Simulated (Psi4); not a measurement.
# PBE0/def2-TZVP (core potential, sweep point 6) run of SnH2 (SMILES [H][Sn][H])

Aim: the vertical singlet–triplet gap of SnH2 at PBE0/def2-TZVP (core potential, sweep point 6), from 2 runs. 

Program for the calculation: Psi4 1.11.

4 further runs of the same task are left out: 4 set aside as unsound or not needed.

**1. Starting point**

The species is SnH2 (3 atoms), meant as a singlet with charge 0. As SMILES, `[H][Sn][H]`. Geometry: a GFN2-xTB relaxation, a rough one for these elements and not checked as a minimum.

Bond lengths: Sn1–H2 1.800 Å, Sn1–H3 1.800 Å. Angles: H2–Sn1–H3 87.0°.

**2. The energy at PBE0/def2-TZVP (core potential, sweep point 6)**

run.py reads:

```python
import psi4

psi4.set_memory('1600 MB')
psi4.set_num_threads(1)
psi4.set_output_file('psi4.out', False)

m = psi4.geometry("""
0 1
Sn     0.005160    -0.008860    -0.870070
H      1.236480    -0.017770     0.442810
H     -1.241640     0.026630     0.427260
symmetry c1
""")

psi4.set_options(dict(basis='def2-TZVP', puream=True, scf_type='pk', dft_radial_points=99, dft_spherical_points=590))

e = psi4.energy('pbe0', molecule=m)
print('E =', round(e, 9))
```

The run is started by

```bash
$ python run.py
```

psi4.out:

```text
[...]
    !!!  WARNING: ECP capability is in beta. Please check occupations closely.  !!!
[...]
  Running in c1 symmetry.
[...]
  Nuclear repulsion =   13.150224996113383
[...]
  Multiplicity = 1
[...]
  Nalpha       = 12
  Nbeta        = 12
[...]
    Number of basis functions: 62
[...]
 WARNING: Atomic UHF is not converging! Try casting from a smaller basis or call Rob at CCMST.
   -------------------------
[...]
   @RKS iter   1:  -215.32047029622237   -1.16437e+00   9.05917e-03 ADIIS/DIIS
[...]
   @RKS iter   7:  -215.45759488733157   -1.24829e-08   5.80417e-07 DIIS
[...]
    Orbital Energies [Eh]
    ---------------------
    Doubly Occupied:
       1A     -5.143757     2A     -3.484974     3A     -3.471730
       4A     -3.468301     5A     -1.046520     6A     -1.042467
       7A     -1.039355     8A     -1.031290     9A     -1.027601
      10A     -0.485010    11A     -0.295942    12A     -0.247419
[...]
  @RKS Final Energy:  -215.45759488733157
   => Energetics <=
    Nuclear Repulsion Energy =             13.1502249961133835
    One-Electron Energy =                -403.6625617239138819
    Two-Electron Energy =                 189.3524903759444840
    DFT Exchange-Correlation Energy =     -14.2977485354755327
    Empirical Dispersion Energy =           0.0000000000000000
    VV10 Nonlocal Energy =                  0.0000000000000000
    Total Energy =                       -215.4575948873315667
[...]
 Multipole Moments:
 ------------------------------------------------------------------------------------
     Multipole            Electronic (a.u.)      Nuclear  (a.u.)        Total (a.u.)
 ------------------------------------------------------------------------------------
 L = 1.  Multiply by 2.5417464519 to convert [e a0] to [Debye]
 Dipole X            :         -0.0261818            0.0241694           -0.0020124
 Dipole Y            :         -4.3212728            3.9541868           -0.3670860
 Dipole Z            :          0.0000135            0.0000000            0.0000135
 Magnitude           :                                                    0.3670915
[...]
```

On the terminal:

```text
E = -215.457594887
```

It took 5.7 s on 1 thread of AMD EPYC 7R13 (Zen 3), shared host; peak memory 0.51 GiB.

**3. The triplet at the same level**

job.py reads:

```python
import psi4

psi4.set_memory(1600000000)
psi4.set_num_threads(1)
psi4.set_output_file('psi4.out', False)

m = psi4.geometry("""
0 3
Sn     0.005160    -0.008860    -0.870070
H      1.236480    -0.017770     0.442810
H     -1.241640     0.026630     0.427260
symmetry c1
""")

psi4.set_options(dict(reference='uks', puream=True, scf_type='pk', dft_radial_points=99, dft_spherical_points=590, maxiter=100))

e_tot, wfn = psi4.energy('pbe0/def2-TZVP', return_wfn=True)
print(f'pbe0/def2-TZVP energy: {e_tot:.10f} Eh')
for k, v in sorted(psi4.core.scalar_variables().items()):
    print(f'{k:45s} {v:18.10f}')
```

The run is started by

```bash
$ python job.py
```

psi4.out:

```text
[...]
    !!!  WARNING: ECP capability is in beta. Please check occupations closely.  !!!
[...]
  Running in c1 symmetry.
[...]
  Nuclear repulsion =   13.150224996113383
[...]
  Multiplicity = 3
[...]
  Nalpha       = 13
  Nbeta        = 11
[...]
    Number of basis functions: 62
[...]
 WARNING: Atomic UHF is not converging! Try casting from a smaller basis or call Rob at CCMST.
   -------------------------
[...]
   @UKS iter   1:  -215.25516791488693   -1.09907e+00   9.30180e-03 DIIS/ADIIS
[...]
   @UKS iter   8:  -215.39992561343036   -8.33105e-08   8.84847e-07 DIIS
[...]
   @S^2 Observed:                2.003282150E+00
[...]
    Orbital Energies [Eh]
    ---------------------
    Alpha Occupied:
       1A     -5.152316     2A     -3.485030     3A     -3.484364
       4A     -3.481387     5A     -1.049713     6A     -1.048954
       7A     -1.047715     8A     -1.044541     9A     -1.044419
      10A     -0.515533    11A     -0.325182    12A     -0.295730
      13A     -0.193066
    Alpha Virtual:
      14A     -0.015304    15A      0.024597    16A      0.090094
      17A      0.097351    18A      0.100785    19A      0.146453
      20A      0.151178    21A      0.153570    22A      0.159778
      23A      0.280817    24A      0.311889    25A      0.363234
[...]
  @UKS Final Energy:  -215.39992561343036
   => Energetics <=
    Nuclear Repulsion Energy =             13.1502249961133835
    One-Electron Energy =                -403.4157558659662186
    Two-Electron Energy =                 189.1446107543381174
    DFT Exchange-Correlation Energy =     -14.2790054979156142
    Empirical Dispersion Energy =           0.0000000000000000
    VV10 Nonlocal Energy =                  0.0000000000000000
    Total Energy =                       -215.3999256134303550
[...]
 Multipole Moments:
 ------------------------------------------------------------------------------------
     Multipole            Electronic (a.u.)      Nuclear  (a.u.)        Total (a.u.)
 ------------------------------------------------------------------------------------
 L = 1.  Multiply by 2.5417464519 to convert [e a0] to [Debye]
 Dipole X            :         -0.0266707            0.0241694           -0.0025013
 Dipole Y            :         -4.3783860            3.9541868           -0.4241992
 Dipole Z            :          0.0000005            0.0000000            0.0000005
 Magnitude           :                                                    0.4242066
[...]
```

On the terminal:

```text
pbe0/def2-TZVP energy: -215.3999256134 Eh
CURRENT ENERGY                                   -215.3999256134
CURRENT REFERENCE ENERGY                         -215.3999256134
DD SOLVATION ENERGY                                 0.0000000000
DFT FUNCTIONAL TOTAL ENERGY                      -215.3999256134
DFT TOTAL ENERGY                                 -215.3999256134
DFT VV10 ENERGY                                     0.0000000000
DFT XC ENERGY                                     -14.2790054979
GRID ELECTRONS ALPHA                               12.9999997574
GRID ELECTRONS BETA                                10.9999998253
GRID ELECTRONS TOTAL                               23.9999995828
NUCLEAR REPULSION ENERGY                           13.1502249961
ONE-ELECTRON ENERGY                              -403.4157558660
PCM POLARIZATION ENERGY                             0.0000000000
PE ENERGY                                           0.0000000000
SCF ITERATION ENERGY                             -215.3999256134
SCF ITERATIONS                                      8.0000000000
SCF TOTAL ENERGY                                 -215.3999256134
TWO-ELECTRON ENERGY                               189.1446107543
XC GRID RADIAL POINTS                              99.0000000000
XC GRID SPHERICAL POINTS                          590.0000000000
XC GRID TOTAL POINTS                           167679.0000000000
```

Run time: 7.8 s. Hardware: 1 thread of AMD EPYC 7R13 (Zen 3), shared host; peak memory 0.51 GiB.

**4. Summary of results**

At PBE0/def2-TZVP (core potential, sweep point 6):

| quantity | value |
| --- | --- |
| singlet: total energy | -215.45759 Eh |
| singlet: dipole moment | 0.93 D |
| singlet: HOMO energy | -6.73 eV |
| singlet: LUMO energy | -2.99 eV |
| singlet: HOMO–LUMO gap | 3.74 eV |
| triplet: total energy | -215.39993 Eh |
| triplet: dipole moment | 1.08 D |
| triplet: HOMO energy (highest over α and β) | -5.25 eV |
| triplet: LUMO energy (lowest over α and β) | -4.68 eV |
| triplet: ⟨S²⟩ | 2.003 |
| vertical energy of the triplet above the singlet | 1.569 eV |

At this shape the triplet lies 1.57 eV (36 kcal/mol) above the singlet.
